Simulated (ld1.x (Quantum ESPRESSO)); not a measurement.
**Silicon: generating and testing an RRKJ potential**

Task: generate the file, and judge it by its errors in other configurations, its logarithmic derivatives, its ghosts and its cutoff.

The numbers are computed with ld1.x (Quantum ESPRESSO) 7.5 (PBEsol, scalar-relativistic, spin-unpolarised reference atom).

## Step 1: The atom and the settings

Typed settings, in words:

| Property | Result |
| --- | --- |
| element | silicon (Si, Z = 14) |
| type | norm-conserving RRKJ (Kleinman–Bylander form) |
| frozen core | [He] |
| valence charge | 12 |
| reference configuration | 2s2 2p6 3s2 3p0 (charge +2) |
| partial waves | 2p (bound): rc 0.45 bohr; 3d channel at 0.4 Ry: rc 0.70 bohr; 2s (bound): rc 0.75 bohr |
| occupied shells without a wave | 3s |
| local potential | the s channel |
| core correction | not asked for |

The outer shells as boxes (Hund's rule for the drawing; the calculation is spin-unpolarised):

```
[He] core
2s [↑↓]
2p [↑↓][↑↓][↑↓]
3s [↑↓]
3p [  ][  ][  ]
```

The nodes and maxima of the atom's own shells, from an earlier all-electron run, set the scale for the radii.

All-electron outer shells of the reference configuration (PBEsol, scalar-relativistic, ld1.x):

| shell | level (eV) | outermost node (bohr) | outermost maximum (bohr) |
| --- | --- | --- | --- |
| 2s | -160.42 | 0.15 | 0.45 |
| 2p | -116.76 | – | 0.39 |
| 3s | -28.49 | 0.72 | 1.69 |
| 3p | -20.47 | 0.71 | 1.91 |
| 3d | -10.63 | – | 2.46 |
| 4f | -3.89 | – | 6.04 |

## Step 2: The generation run

Si.in reads:

```
 &input
   title='Si', zed=14., rel=1, dft='PBESOL', iswitch=3,
   config='[Ne] 3s2 3p0 3d-2',
   nld=3, rlderiv=0.85, eminld=-14.0, emaxld=5.0, deld=0.04
 /
 &inputp
   pseudotype=2, tm=.false., lloc=0,
   nlcc=.false.,
   file_pseudopw='Si.UPF', file_wfcaegen='ae.wfc', file_wfcncgen='nc.wfc', file_beta='beta', file_chi='chi'
 /
3
2P  2  1   6.00   0.00  0.45  0.45  0.0
3D  3  2  -2.00   0.40  0.70  0.70  0.0
2S  1  0   2.00   0.00  0.75  0.75  0.0
 &test
   configts(1)='2s2 2p6 3s2 3p0'
 /
```

Run with:

```bash
$ ld1.x < Si.in > Si.out
```

The output, Si.out (without the banner and most projector matrices):

```text
     Program LD1 v.7.5
     --------------------------- All-electron run ----------------------------

     Si
     scalar relativistic calculation

     atomic number is 14.00
     dft =PBESOL   lsd =0 sic =0 latt =0  beta=0.20 tr2=1.0E-14
     Exchange-correlation= PBESOL
                           (   1   4  10   8   0   0   0)
     mesh =1141 r(mesh) = 100.57892 a.u. xmin = -7.00 dx = 0.01250
     1 Ry =  13.60569312 eV, c = 137.03599908

     n l     nl                  e(Ry)          e(Ha)          e(eV)
     1 0     1S 1( 2.00)      -132.6080       -66.3040     -1804.2234
     2 0     2S 1( 2.00)       -11.7906        -5.8953      -160.4193
     2 1     2P 1( 6.00)        -8.5818        -4.2909      -116.7617
     3 0     3S 1( 2.00)        -2.0939        -1.0470       -28.4891
     3 1     3P 1( 0.00)        -1.5048        -0.7524       -20.4743

     final scf error:  6.3E-15 reached in  19 iterations

     Etot =    -576.857661 Ry,    -288.428831 Ha,   -7848.548314 eV

     Ekin =     578.243028 Ry,     289.121514 Ha,    7867.397186 eV
     Encl =   -1360.220529 Ry,    -680.110264 Ha,  -18506.743094 eV
     Eh   =     244.291959 Ry,     122.145979 Ha,    3323.761422 eV
     Exc  =     -39.172119 Ry,     -19.586059 Ha,    -532.963828 eV

     normalization and overlap integrals

     s(1S/1S) =  1.000000  <r> =   0.1114  <r2> =    0.0167  r(max) =   0.0723
     s(2S/2S) =  1.000000  <r> =   0.5680  <r2> =    0.3855  r(max) =   0.4543
     s(2P/2P) =  1.000000  <r> =   0.5365  <r2> =    0.3630  r(max) =   0.3861
     s(3S/3S) =  1.000000  <r> =   1.9519  <r2> =    4.3625  r(max) =   1.6878
     s(3P/3P) =  1.000000  <r> =   2.2289  <r2> =    5.7509  r(max) =   1.9126

     ------------------------ End of All-electron run ------------------------

     --------------------- Generating NC pseudopotential ---------------------

      Generating local pot.: lloc=0, matching radius rcloc =   0.7500

      Wfc   2P  rcut= 0.454  Estimated cut-off energy=      846.46 Ry
      This function has    0 nodes for 0 < r <    0.454

      Wfc   3D  rcut= 0.695  Estimated cut-off energy=      462.67 Ry
      This function has    0 nodes for 0 < r <    0.695

     ------------------- End of pseudopotential generation -------------------

     [... the all-electron block is printed once more ...]


     Computing logarithmic derivative in   0.85403
     Computing logarithmic derivative in   0.85403
     Computing the partial wave expansion
       no projector for channel:   0
     R is outside the sphere for l=    1 j= 0.00
     R is outside the sphere for l=    2 j= 0.00

     ---------------------- Testing the pseudopotential ----------------------

     Si
     scalar relativistic calculation

     atomic number is 14.00   valence charge is 12.00
     dft =PBESOL   lsd =0 sic =0 latt =0  beta=0.20 tr2=1.0E-14
     mesh =1141 r(mesh) = 100.57892 xmin = -7.00 dx = 0.01250

     n l     nl             e AE (Ry)        e PS (Ry)    De AE-PS (Ry)
     1 0     2S   1( 2.00)      -11.79060      -11.79069        0.00009
     2 1     2P   1( 6.00)       -8.58182       -8.58189        0.00007
     2 0     3S   1( 2.00)       -2.09391       -2.11967        0.02576  !
     3 1     3P   1( 0.00)       -1.50483       -1.51187        0.00703  !

     eps = 8.8E-15  iter = 29

     Etot =    -576.857661 Ry,    -288.428831 Ha,   -7848.548314 eV
     Etotps =  -202.314604 Ry,    -101.157302 Ha,   -2752.630419 eV

     Ekin =     158.010617 Ry,      79.005309 Ha,    2149.843967 eV
     Encl =    -384.786720 Ry,    -192.393360 Ha,   -5235.290037 eV
     Ehrt =     129.568317 Ry,      64.784159 Ha,    1762.866763 eV
     Ecxc =     -21.315145 Ry,     -10.657573 Ha,    -290.007324 eV
     Epseu=     -83.791673 Ry,     -41.895836 Ha,   -1140.043788 eV

     ---------------------- End of pseudopotential test ----------------------
```

Run time: 2.2 s. Hardware: 1 thread of Intel Xeon Platinum 8488C, shared host. (Generation and the later configuration tests together.)

All-electron and pseudo partial waves u(r) = r·R(r), from the program's wave files:

```tsv
r (bohr)	2p AE	2p PS
0.038	0.0972	0.0579
0.075	0.2954	0.2128
0.113	0.5256	0.4383
0.150	0.7369	0.6791
0.188	0.9225	0.9068
0.225	1.0664	1.0827
0.263	1.1763	1.2065
0.300	1.2490	1.2768
0.338	1.2929	1.3099
0.375	1.3103	1.3172
0.413	1.3071	1.3083
0.450	1.2877	1.2877
0.488	1.2548	1.2548
0.525	1.2133	1.2133
0.563	1.1637	1.1637
0.600	1.1107	1.1107
0.638	1.0533	1.0533
0.675	0.9959	0.9959
0.713	0.9366	0.9366
0.750	0.8793	0.8793
0.788	0.8216	0.8216
0.825	0.7671	0.7671
0.863	0.7132	0.7132
0.900	0.6629	0.6629
0.938	0.6138	0.6138
0.975	0.5686	0.5686
```

## Step 3: Configuration tests

Si.test.in reads:

```
 &input
   title='Si', zed=14., rel=1, dft='PBESOL', iswitch=2,
   config='[Ne] 3s2 3p0 3d-2'
 /
 &test
   file_pseudo='Si.UPF', nconf=8,
   configts(1)='2s2 2p6 3s2 3p0',
   configts(2)='2s2 2p6 3s2 3p2',
   configts(3)='2s2 2p6 3s2 3p1',
   configts(4)='2s2 2p6 3s1 3p0',
   configts(5)='2s2 2p6 3s1 3p2',
   configts(6)='2s2 2p6 3s2 3p1.5',
   configts(7)='2s2 2p6 3s1 3p3',
   configts(8)='2s2 2p6 3s0 3p0'
 /
```

Run with:

```bash
$ ld1.x < Si.test.in > Si.test.out
```

Si.test.out, the pseudopotential blocks:

```text
     ---------------------- Testing the pseudopotential ----------------------

     Si
     scalar relativistic calculation

     atomic number is 14.00   valence charge is 12.00
     dft =PBESOL   lsd =0 sic =0 latt =0  beta=0.20 tr2=1.0E-14
     mesh =1141 r(mesh) = 100.57892 xmin = -7.00 dx = 0.01250

     n l     nl             e AE (Ry)        e PS (Ry)    De AE-PS (Ry)
     1 0     2S   1( 2.00)      -11.79060      -11.79069        0.00009
     2 1     2P   1( 6.00)       -8.58182       -8.58189        0.00007
     2 0     3S   1( 2.00)       -2.09391       -2.11967        0.02576  !
     3 1     3P   1( 0.00)       -1.50483       -1.51187        0.00703  !

     eps = 7.8E-15  iter = 24

     Etot =    -576.857661 Ry,    -288.428831 Ha,   -7848.548313 eV
     Etotps =  -202.314604 Ry,    -101.157302 Ha,   -2752.630420 eV

     Ekin =     158.010617 Ry,      79.005309 Ha,    2149.843967 eV
     Encl =    -384.786721 Ry,    -192.393360 Ha,   -5235.290038 eV
     Ehrt =     129.568317 Ry,      64.784159 Ha,    1762.866763 eV
     Ecxc =     -21.315145 Ry,     -10.657573 Ha,    -290.007324 eV
     Epseu=     -83.791673 Ry,     -41.895836 Ha,   -1140.043789 eV

     ---------------------- End of pseudopotential test ----------------------

     ---------------------- Testing the pseudopotential ----------------------

     Si
     scalar relativistic calculation

     atomic number is 14.00   valence charge is 12.00
     dft =PBESOL   lsd =0 sic =0 latt =0  beta=0.20 tr2=1.0E-14
     mesh =1141 r(mesh) = 100.57892 xmin = -7.00 dx = 0.01250

     n l     nl             e AE (Ry)        e PS (Ry)    De AE-PS (Ry)
     1 0     2S   1( 2.00)      -10.22571      -10.21969       -0.00603  !
     2 1     2P   1( 6.00)       -7.01359       -7.00895       -0.00464
     2 0     3S   1( 2.00)       -0.79147       -0.80774        0.01627  !
     3 1     3P   1( 2.00)       -0.29819       -0.30033        0.00214

     eps = 3.7E-15  iter = 23

     Etot =    -578.597829 Ry,    -289.298915 Ha,   -7872.224505 eV
     Etotps =  -204.063870 Ry,    -102.031935 Ha,   -2776.430391 eV
     dEtot_ae =      -1.740168 Ry
     dEtot_ps =      -1.749266 Ry,   Delta E=       0.009098 Ry

     Ekin =     160.671576 Ry,      80.335788 Ha,    2186.048154 eV
     Encl =    -403.776984 Ry,    -201.888492 Ha,   -5493.665729 eV
     Ehrt =     146.236284 Ry,      73.118142 Ha,    1989.646002 eV
     Ecxc =     -22.333191 Ry,     -11.166596 Ha,    -303.858545 eV
     Epseu=     -84.861555 Ry,     -42.430777 Ha,   -1154.600274 eV

     ---------------------- End of pseudopotential test ----------------------

     ---------------------- Testing the pseudopotential ----------------------

     Si
     scalar relativistic calculation

     atomic number is 14.00   valence charge is 12.00
     dft =PBESOL   lsd =0 sic =0 latt =0  beta=0.20 tr2=1.0E-14
     mesh =1141 r(mesh) = 100.57892 xmin = -7.00 dx = 0.01250

     n l     nl             e AE (Ry)        e PS (Ry)    De AE-PS (Ry)
     1 0     2S   1( 2.00)      -10.92337      -10.92007       -0.00330
     2 1     2P   1( 6.00)       -7.71235       -7.70993       -0.00242
     2 0     3S   1( 2.00)       -1.39551       -1.41598        0.02047  !
     3 1     3P   1( 1.00)       -0.85454       -0.85901        0.00447

     eps = 8.2E-15  iter = 36

     Etot =    -578.030952 Ry,    -289.015476 Ha,   -7864.511746 eV
     Etotps =  -203.493699 Ry,    -101.746849 Ha,   -2768.672816 eV
     dEtot_ae =      -1.173291 Ry
     dEtot_ps =      -1.179094 Ry,   Delta E=       0.005804 Ry

     Ekin =     159.737237 Ry,      79.868618 Ha,    2173.335822 eV
     Encl =    -395.330421 Ry,    -197.665210 Ha,   -5378.744387 eV
     Ehrt =     138.441151 Ry,      69.220576 Ha,    1883.587821 eV
     Ecxc =     -21.869111 Ry,     -10.934555 Ha,    -297.544412 eV
     Epseu=     -84.472555 Ry,     -42.236277 Ha,   -1149.307660 eV

     ---------------------- End of pseudopotential test ----------------------

     ---------------------- Testing the pseudopotential ----------------------

     Si
     scalar relativistic calculation

     atomic number is 14.00   valence charge is 12.00
     dft =PBESOL   lsd =0 sic =0 latt =0  beta=0.20 tr2=1.0E-14
     mesh =1141 r(mesh) = 100.57892 xmin = -7.00 dx = 0.01250

     n l     nl             e AE (Ry)        e PS (Ry)    De AE-PS (Ry)
     1 0     2S   1( 2.00)      -12.89825      -12.91540        0.01714  !
     2 1     2P   1( 6.00)       -9.69133       -9.70908        0.01774  !
     2 0     3S   1( 1.00)       -2.89271       -2.92972        0.03701  !
     3 1     3P   1( 0.00)       -2.25619       -2.27008        0.01389  !

     eps = 4.8E-15  iter = 27

     Etot =    -574.366136 Ry,    -287.183068 Ha,   -7814.649383 eV
     Etotps =  -199.791900 Ry,     -99.895950 Ha,   -2718.307281 eV
     dEtot_ae =       2.491525 Ry
     dEtot_ps =       2.522704 Ry,   Delta E=      -0.031179 Ry

     Ekin =     157.075225 Ry,      78.537613 Ha,    2137.117309 eV
     Encl =    -371.055401 Ry,    -185.527700 Ha,   -5048.465914 eV
     Ehrt =     119.129479 Ry,      59.564740 Ha,    1620.839139 eV
     Ecxc =     -20.645978 Ry,     -10.322989 Ha,    -280.902838 eV
     Epseu=     -84.295226 Ry,     -42.147613 Ha,   -1146.894976 eV

     ---------------------- End of pseudopotential test ----------------------

     ---------------------- Testing the pseudopotential ----------------------

     Si
     scalar relativistic calculation

     atomic number is 14.00   valence charge is 12.00
     dft =PBESOL   lsd =0 sic =0 latt =0  beta=0.20 tr2=1.0E-14
     mesh =1141 r(mesh) = 100.57892 xmin = -7.00 dx = 0.01250

     n l     nl             e AE (Ry)        e PS (Ry)    De AE-PS (Ry)
     1 0     2S   1( 2.00)      -11.04069      -11.04681        0.00612  !
     2 1     2P   1( 6.00)       -7.82855       -7.83692        0.00837  !
     2 0     3S   1( 1.00)       -1.44883       -1.47244        0.02361  !
     3 1     3P   1( 2.00)       -0.90079       -0.90743        0.00664  !

     eps = 7.3E-15  iter = 22

     Etot =    -577.486398 Ry,    -288.743199 Ha,   -7857.102712 eV
     Etotps =  -202.932649 Ry,    -101.466324 Ha,   -2761.039344 eV
     dEtot_ae =      -0.628737 Ry
     dEtot_ps =      -0.618044 Ry,   Delta E=      -0.010692 Ry

     Ekin =     160.916064 Ry,      80.458032 Ha,    2189.374579 eV
     Encl =    -393.741309 Ry,    -196.870654 Ha,   -5357.123415 eV
     Ehrt =     137.238228 Ry,      68.619114 Ha,    1867.221209 eV
     Ecxc =     -21.779719 Ry,     -10.889859 Ha,    -296.328169 eV
     Epseu=     -85.565913 Ry,     -42.782956 Ha,   -1164.183549 eV

     ---------------------- End of pseudopotential test ----------------------

     ---------------------- Testing the pseudopotential ----------------------

     Si
     scalar relativistic calculation

     atomic number is 14.00   valence charge is 12.00
     dft =PBESOL   lsd =0 sic =0 latt =0  beta=0.20 tr2=1.0E-14
     mesh =1141 r(mesh) = 100.57892 xmin = -7.00 dx = 0.01250

     n l     nl             e AE (Ry)        e PS (Ry)    De AE-PS (Ry)
     1 0     2S   1( 2.00)      -10.55105      -10.54630       -0.00475
     2 1     2P   1( 6.00)       -7.33935       -7.33578       -0.00357
     2 0     3S   1( 2.00)       -1.07904       -1.09725        0.01822  !
     3 1     3P   1( 1.50)       -0.56219       -0.56544        0.00325

     eps = 8.0E-15  iter = 21

     Etot =    -578.384058 Ry,    -289.192029 Ha,   -7869.315998 eV
     Etotps =  -203.848747 Ry,    -101.924374 Ha,   -2773.503501 eV
     dEtot_ae =      -1.526397 Ry
     dEtot_ps =      -1.534143 Ry,   Delta E=       0.007747 Ry

     Ekin =     160.298043 Ry,      80.149022 Ha,    2180.965982 eV
     Encl =    -399.842738 Ry,    -199.921369 Ha,   -5440.137592 eV
     Ehrt =     142.513325 Ry,      71.256663 Ha,    1938.992567 eV
     Ecxc =     -22.116012 Ry,     -11.058006 Ha,    -300.903668 eV
     Epseu=     -84.701366 Ry,     -42.350683 Ha,   -1152.420789 eV

     ---------------------- End of pseudopotential test ----------------------

     ---------------------- Testing the pseudopotential ----------------------

     Si
     scalar relativistic calculation

     atomic number is 14.00   valence charge is 12.00
     dft =PBESOL   lsd =0 sic =0 latt =0  beta=0.20 tr2=1.0E-14
     mesh =1141 r(mesh) = 100.57892 xmin = -7.00 dx = 0.01250

     n l     nl             e AE (Ry)        e PS (Ry)    De AE-PS (Ry)
     1 0     2S   1( 2.00)      -10.34746      -10.34956        0.00209
     2 1     2P   1( 6.00)       -7.13441       -7.13909        0.00468
     2 0     3S   1( 1.00)       -0.84646       -0.86525        0.01879  !
     3 1     3P   1( 3.00)       -0.34141       -0.34493        0.00352

     eps = 9.6E-15  iter = 24

     Etot =    -578.098533 Ry,    -289.049266 Ha,   -7865.431232 eV
     Etotps =  -203.549856 Ry,    -101.774928 Ha,   -2769.436870 eV
     dEtot_ae =      -1.240872 Ry
     dEtot_ps =      -1.235251 Ry,   Delta E=      -0.005620 Ry

     Ekin =     161.702670 Ry,      80.851335 Ha,    2200.076909 eV
     Encl =    -402.154067 Ry,    -201.077033 Ha,   -5471.584819 eV
     Ehrt =     144.968247 Ry,      72.484124 Ha,    1972.393488 eV
     Ecxc =     -22.245312 Ry,     -11.122656 Ha,    -302.662889 eV
     Epseu=     -85.821395 Ry,     -42.910697 Ha,   -1167.659558 eV

     ---------------------- End of pseudopotential test ----------------------

     ---------------------- Testing the pseudopotential ----------------------

     Si
     scalar relativistic calculation

     atomic number is 14.00   valence charge is 12.00
     dft =PBESOL   lsd =0 sic =0 latt =0  beta=0.20 tr2=1.0E-14
     mesh =1141 r(mesh) = 100.57892 xmin = -7.00 dx = 0.01250

     n l     nl             e AE (Ry)        e PS (Ry)    De AE-PS (Ry)
     1 0     2S   1( 2.00)      -14.10785      -14.14812        0.04028  !
     2 1     2P   1( 6.00)      -10.90328      -10.94522        0.04194  !
     2 0     3S   1( 0.00)       -3.66775       -3.72332        0.05557  !
     3 1     3P   1( 0.00)       -2.97661       -3.00294        0.02633  !

     eps = 6.6E-15  iter = 20

     Etot =    -571.073275 Ry,    -285.536637 Ha,   -7769.847729 eV
     Etotps =  -196.453971 Ry,     -98.226986 Ha,   -2672.892444 eV
     dEtot_ae =       5.784386 Ry
     dEtot_ps =       5.860633 Ry,   Delta E=      -0.076247 Ry

     Ekin =     155.877148 Ry,      77.938574 Ha,    2120.816637 eV
     Encl =    -355.929904 Ry,    -177.964952 Ha,   -4842.673049 eV
     Ehrt =     108.656919 Ry,      54.328460 Ha,    1478.352699 eV
     Ecxc =     -20.034378 Ry,     -10.017189 Ha,    -272.581597 eV
     Epseu=     -85.023756 Ry,     -42.511878 Ha,   -1156.807135 eV

     ---------------------- End of pseudopotential test ----------------------
```

Energies count from the reference configuration 2s2 2p6 3s2 3p0; the error is all-electron less pseudo.

| valence configuration | charge | ΔE all-electron (eV) | error AE − PS (meV) |
| --- | --- | --- | --- |
| 2s2 2p6 3s2 3p2 | 0 | -23.676 | +124 |
| 2s2 2p6 3s2 3p1 | +1 | -15.963 | +79 |
| 2s2 2p6 3s1 3p0 | +3 | 33.899 | -424 |
| 2s2 2p6 3s1 3p2 | +1 | -8.554 | -145 |
| 2s2 2p6 3s2 3p1.5 | +0.5 | -20.768 | +105 |
| 2s2 2p6 3s1 3p3 | 0 | -16.883 | -76 |
| 2s2 2p6 3s0 3p0 | +4 | 78.701 | -1037 |

## Step 4: Does it scatter like the atom?

Taken from the files of the generation run. The phase is arctan(r·u′/u) with u = r·R, unwrapped, with energies in Ry. A pole is an energy at which the radial function vanishes at the test radius. The pseudo phase is shifted by a multiple of π to meet the all-electron one at the reference energy. Levels narrower than the energy grid can be missing from the poles. The last column is the largest difference on the grid between −1 and +1 Ry.

| channel | radius (bohr) | reference (Ry) | poles AE | poles PS | energies with phases within 0.05 rad (Ry) | largest difference near zero (rad) |
| --- | --- | --- | --- | --- | --- | --- |
| s | 0.85 | -11.79 | -7.35 | -7.44 | below 4.5 | 0.023 |
| p | 0.85 | -8.58 | -5.20 | -5.24 | the whole range | 0.010 |
| d | 0.85 | 0.40 | none | none | the whole range | 0.000 |

Phases (rad) along the scan:

```tsv
E (Ry)	s AE	s PS	p AE	p PS
-14.00	-0.044	-0.052	1.004	1.000
-13.04	-0.600	-0.603	0.906	0.901
-12.08	-0.998	-0.998	0.744	0.738
-11.12	-1.229	-1.229	0.446	0.440
-10.16	-1.369	-1.370	-0.099	-0.103
-9.20	-1.460	-1.462	-0.738	-0.738
-8.24	-1.525	-1.528	-1.139	-1.139
-7.28	-1.574	-1.579	-1.352	-1.353
-6.32	-1.613	-1.619	-1.477	-1.479
-5.36	-1.646	-1.653	-1.560	-1.562
-4.40	-1.675	-1.683	-1.619	-1.623
-3.44	-1.700	-1.710	-1.666	-1.671
-2.48	-1.724	-1.736	-1.706	-1.711
-1.52	-1.746	-1.761	-1.740	-1.747
-0.56	-1.768	-1.786	-1.772	-1.780
0.40	-1.790	-1.811	-1.803	-1.812
1.36	-1.812	-1.838	-1.834	-1.845
2.32	-1.836	-1.867	-1.866	-1.879
3.28	-1.861	-1.899	-1.900	-1.916
4.24	-1.887	-1.935	-1.937	-1.957
```

## Step 5: Plane-wave convergence, by spherical Bessel functions

A separate test, outside the generator: the pseudo-atom's Hamiltonian at the reference potential is diagonalised in spherical Bessel functions j_l(qr) that vanish at 20 bohr, with q² up to the cutoff.

Even at 400 Ry the basis misses an occupied level by 27 mRy, so no cutoffs are read. The ghost test is not conclusive.

## Step 6: What came out

| quantity | value |
| --- | --- |
| cutoffs | not determined |
| bound ghosts | not determined |
| largest miss of a reference level | 350 meV (3s) |
| largest test error (AE − PS) | -1037 meV, for 2s2 2p6 3s0 3p0 |
| largest phase difference near zero energy, channels read | 0.023 rad |

Already in the reference configuration the 3s level is off by 350 meV; it has no partial wave or projector of its own. By total energies transferability is poor: the largest error is 1037 meV on 78.7 eV, for 2s2 2p6 3s0 3p0. Even at 400 Ry the basis misses an occupied level by 27 mRy, so no cutoffs are read. Ghosts could not be judged. Near zero energy the phases of the channels with partial waves agree within 0.023 rad. These are tests on the free atom; a crystal test is still owed.
